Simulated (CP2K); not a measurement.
**B2H4F2 (SMILES [BH2-]1[F+][BH2-][F+]1): PM6**

What is the vertical singlet–triplet gap of B2H4F2 at PM6? 

Program for the calculation: CP2K 2026.2.

4 further runs of the same task are left out: 2 that didn't finish, 2 set aside as unsound or not needed.

## Step 1: The molecule

The species is B2H4F2 (8 atoms), meant as a singlet with charge 0. SMILES: `[BH2-]1[F+][BH2-][F+]1`. The coordinates come from a PBE0-D4/def2-TZVP relaxation.

Bond lengths: B1–F2 1.538 Å, F2–B3 1.538 Å, B1–F4 1.538 Å, B3–F4 1.538 Å, B1–H5 1.190 Å, B1–H6 1.190 Å, B3–H7 1.190 Å, B3–H8 1.190 Å. Some angles: B1–F2–B3 91.9°, F2–B1–F4 88.1°, F2–B3–F4 88.1°, B1–F4–B3 91.9°, F2–B1–H5 110.0°, F2–B1–H6 110.0°, F4–B1–H5 110.0°, F4–B1–H6 110.0°, F2–B3–H7 110.0°, F2–B3–H8 110.0°.

## Step 2: Energy and gradient at PM6

Input file molecule.xyz:

```xyz
8

B     -0.488000     0.947300    -0.293800
F      0.637300     0.536000     0.670600
B      0.488000    -0.947200     0.293900
F     -0.636800    -0.535900    -0.671100
H     -0.036000     1.557300    -1.210300
H     -1.440200     1.308400     0.322000
H      1.440200    -1.309100    -0.321600
H      0.035400    -1.556800     1.210300
```

Input file gas.inp:

```
&GLOBAL
    PROJECT_NAME gas
    RUN_TYPE ENERGY_FORCE
    PRINT_LEVEL MEDIUM
&END

&FORCE_EVAL
    METHOD QS
    &DFT
        CHARGE 0
        MULTIPLICITY 1
        &QS
            METHOD PM6
            EPS_DEFAULT 1.0E-10
            &SE
                &COULOMB
                    CUTOFF [angstrom] 50
                    RC_RANGE [angstrom] 0
                &END
                &EXCHANGE
                    CUTOFF [angstrom] 50
                    RC_RANGE [angstrom] 0
                &END
            &END
        &END
        &POISSON
            PERIODIC NONE
            POISSON_SOLVER ANALYTIC
        &END
        &SCF
            SCF_GUESS ATOMIC
            EPS_SCF 1.0E-07
            MAX_SCF 80
            ADDED_MOS 8
            &DIAGONALIZATION
                ALGORITHM STANDARD
            &END
            &MIXING
                METHOD DIRECT_P_MIXING
                ALPHA 0.4
            &END
        &END
        &PRINT
            &MOMENTS
                PERIODIC F
                REFERENCE COM
                MAX_MOMENT 1
            &END
            &MO ON
                ENERGIES T
                OCCUPATION_NUMBERS T
                NDIGITS 6
                &EACH
                    QS_SCF 0
                &END
                ADD_LAST NUMERIC
            &END
            &HIRSHFELD OFF
            &END
        &END
    &END
    &SUBSYS
        &CELL
            ABC [angstrom] 10.9 11.1 10.4
            PERIODIC NONE
        &END
        &TOPOLOGY
            COORD_FILE_NAME molecule.xyz
            COORD_FILE_FORMAT XYZ
            &CENTER_COORDINATES
            &END
        &END
    &END
    &PRINT
        &FORCES ON
        &END
    &END
&END
```

The run is started by

```sh
$ OMP_NUM_THREADS=1 cp2k.psmp -i gas.inp -o gas.out
```

Log:

```text
CP2K| version string:                                       CP2K version 2026.2
[...]
 GLOBAL| Method name                                                        CP2K
[...]
 GLOBAL| Run type                                                   ENERGY_FORCE
[...]
                             - Atoms:                                          8
[...]
                             - Spherical basis functions:                     20
[...]
 Number of electrons:                                                         24
[...]
     1 P_Mix/Diag. 0.40E+00    0.0     0.65272583       -36.5048409150 -3.65E+01
[...]
    16 DIIS/Diag.  0.48E-07    0.0     0.00000009       -40.7678419095 -1.09E-11
  *** SCF run converged in    16 steps ***
  Core-core repulsion energy [eV]:                           1430.78090414685585
  Core Hamiltonian energy [eV]:                             -1827.31865893463737
  Two-electron integral energy [eV]:                        -1425.62328082752151
  Electronic energy [eV]:                                   -2540.13029934839824
  Total energy [eV]:                                        -1109.34939520154217
  Atomic reference energy [eV]:                              1102.82110620676690
  Heat of formation [kcal/mol]:                              -150.54593255220337
[...]
 SE_DIPOLE| Moment [Debye]          0.00021640      -0.00061038      -0.00062258
 SE_DIPOLE| Derivative [a.u.]       0.00000000       0.00000000       0.00000000
 ENERGY| Total FORCE_EVAL ( QS ) energy [hartree]            -40.767841909453523
 FORCES| Atomic forces [hartree/bohr]
 FORCES|   Atom     x               y               z               |f|
 FORCES|      1  3.56766903E-03 -6.90179172E-03  2.11678712E-03   8.05256350E-03
 FORCES|      2 -1.65075088E-02 -1.38555290E-02 -1.73639976E-02   2.76763789E-02
 FORCES|      3 -3.53024783E-03  6.86460812E-03 -2.20424714E-03   8.02771448E-03
 FORCES|      4  1.65011701E-02  1.38747245E-02  1.73892147E-02   2.76980393E-02
 FORCES|      5  3.15033735E-03 -2.93733075E-03 -6.33590183E-04   4.35361618E-03
 FORCES|      6  1.44863379E-04 -3.46182087E-03  2.63948408E-03   4.35569344E-03
 FORCES|      7 -1.70519394E-04  3.48313398E-03 -2.60877527E-03   4.35511281E-03
 FORCES|      8 -3.15576380E-03  2.93400583E-03  6.65124280E-04   4.36000295E-03
 FORCES| Sum    -5.48172618E-16  4.44089210E-16  6.66133815E-16
 FORCES| Total atomic force                                       9.70279705E-16
[...]
```

Run time: 1.2 s. Hardware: 1 thread of Intel Xeon Platinum 8375C at 2.90GHz (Ice Lake), shared host; peak memory 0.18 GiB.

## Step 3: The triplet at the same level

molecule.xyz is that of step 2.

Input file qs.inp:

```
&force_eval
   method QS
   &dft
      multiplicity 3
      uks T
      &qs
         method PM6
         eps_default 1.0E-10
         &se
            &coulomb
               cutoff [angstrom] 50
               rc_range [angstrom] 0
            &end
            &exchange
               cutoff [angstrom] 50
               rc_range [angstrom] 0
            &end
         &end
      &end
      ! isolated system
      &poisson
         periodic NONE
         poisson_solver ANALYTIC
      &end
      &scf
         scf_guess ATOMIC
         eps_scf 1.0E-07
         max_scf 40
         &ot
            minimizer CG
            preconditioner FULL_SINGLE_INVERSE
         &end
         &outer_scf
            eps_scf 1.0E-07
            max_scf 10
         &end
      &end
      &print
         &moments
            periodic F
            reference COM
            max_moment 1
         &end
         &mo_cubes
            nlumo 3
            nhomo -1
            write_cube F
         &end
         &hirshfeld OFF
         &end
      &end
   &end
   ! structure
   &subsys
      ! box in angstrom
      &cell
         abc 10.9 11.1 10.4
         periodic NONE
      &end
      &topology
         coord_file_name molecule.xyz
         coord_file_format XYZ
         &center_coordinates
         &end
      &end
   &end
   ! extra output
   &print
      &forces ON
      &end
   &end
&end

&global
   project qs
   run_type ENERGY_FORCE
   print_level MEDIUM
&end
```

The run is started by

```sh
$ OMP_NUM_THREADS=1 cp2k.psmp -i qs.inp -o qs.out
```

Log:

```text
CP2K| version string:                                       CP2K version 2026.2
[...]
 GLOBAL| Method name                                                        CP2K
[...]
 GLOBAL| Run type                                                   ENERGY_FORCE
[...]
                             - Atoms:                                          8
[...]
                             - Spherical basis functions:                     20
[...]
 Number of electrons:                                                         13
[...]
     1 OT CG       0.80E-01    0.0     0.20142865       -36.7728570049 -3.68E+01
[...]
     3 OT CG       0.51E+00    0.0     0.00000009       -40.5759961042 -2.15E-12
  *** SCF run converged in     3 steps ***
  Core-core repulsion energy [eV]:                           1430.78090414685585
  Core Hamiltonian energy [eV]:                             -1829.38682341715912
  Two-electron integral energy [eV]:                        -1411.04617216827819
  Electronic energy [eV]:                                   -2534.90990950129799
  Total energy [eV]:                                        -1104.12900535444260
  Atomic reference energy [eV]:                              1102.82110620676690
  Heat of formation [kcal/mol]:                               -30.16087324391491
[...]
 SE_DIPOLE| Moment [Debye]         -0.97305712       1.88477061      -0.58743405
 SE_DIPOLE| Derivative [a.u.]       0.00000000       0.00000000       0.00000000
 *** WARNING in qs_scf_post_se.F:140 :: Printing of MO cube files not ***
 *** implemented for Semi-Empirical method.                           ***
 ENERGY| Total FORCE_EVAL ( QS ) energy [hartree]            -40.575996104234818
 FORCES| Atomic forces [hartree/bohr]
 FORCES|   Atom     x               y               z               |f|
 FORCES|      1  1.04805082E-02 -2.04251133E-02  6.25642308E-03   2.37943089E-02
 FORCES|      2 -9.65324606E-03  1.74884385E-03 -8.55773818E-03   1.30183907E-02
 FORCES|      3 -5.01141539E-02  9.72687900E-02 -3.02032692E-02   1.13511600E-01
 FORCES|      4  2.51810918E-03  1.21373945E-02  4.28346014E-03   1.31150772E-02
 FORCES|      5  2.34240445E-03 -2.23187757E-03 -4.21802949E-04   3.26282912E-03
 FORCES|      6  1.59626830E-04 -2.61066669E-03  1.95362727E-03   3.26461649E-03
 FORCES|      7  3.61682991E-02 -4.04656242E-02 -1.96282716E-03   5.43089798E-02
 FORCES|      8  8.09845210E-03 -4.54217466E-02  2.86521270E-02   5.43108127E-02
 FORCES| Sum     1.04777298E-15  3.33066907E-16  1.02695630E-15
 FORCES| Total atomic force                                       1.50446037E-15
[...]
```

It took 3.9 s on 1 thread of Intel Xeon Platinum 8375C at 2.90GHz (Ice Lake), shared host; peak memory 0.18 GiB.

## Step 4: Summary of results

At PM6:

| quantity | value |
| --- | --- |
| singlet: total energy | -40.76784 Eh |
| singlet: dipole moment | 0.00 D |
| singlet: HOMO energy | -11.51 eV |
| singlet: LUMO energy | 0.46 eV |
| singlet: HOMO–LUMO gap | 11.97 eV |
| singlet: heat of formation at this unrelaxed shape | -150.5 kcal/mol |
| singlet: largest force on an atom | 1.424 eV/Å |
| triplet: total energy | -40.57600 Eh |
| triplet: dipole moment | 2.20 D |
| triplet: heat of formation at this unrelaxed shape | -30.2 kcal/mol |
| triplet: largest force on an atom | 5.837 eV/Å |
| vertical energy of the triplet above the singlet | 5.220 eV |

In words: At this shape the triplet lies 5.22 eV (504 kJ/mol) above the singlet. The largest force (singlet) is 1.42 eV/Å: the shape isn't a stationary point for this species at this level. The shape has a centre of inversion, so the dipole (triplet) should vanish: the solution has broken the symmetry.
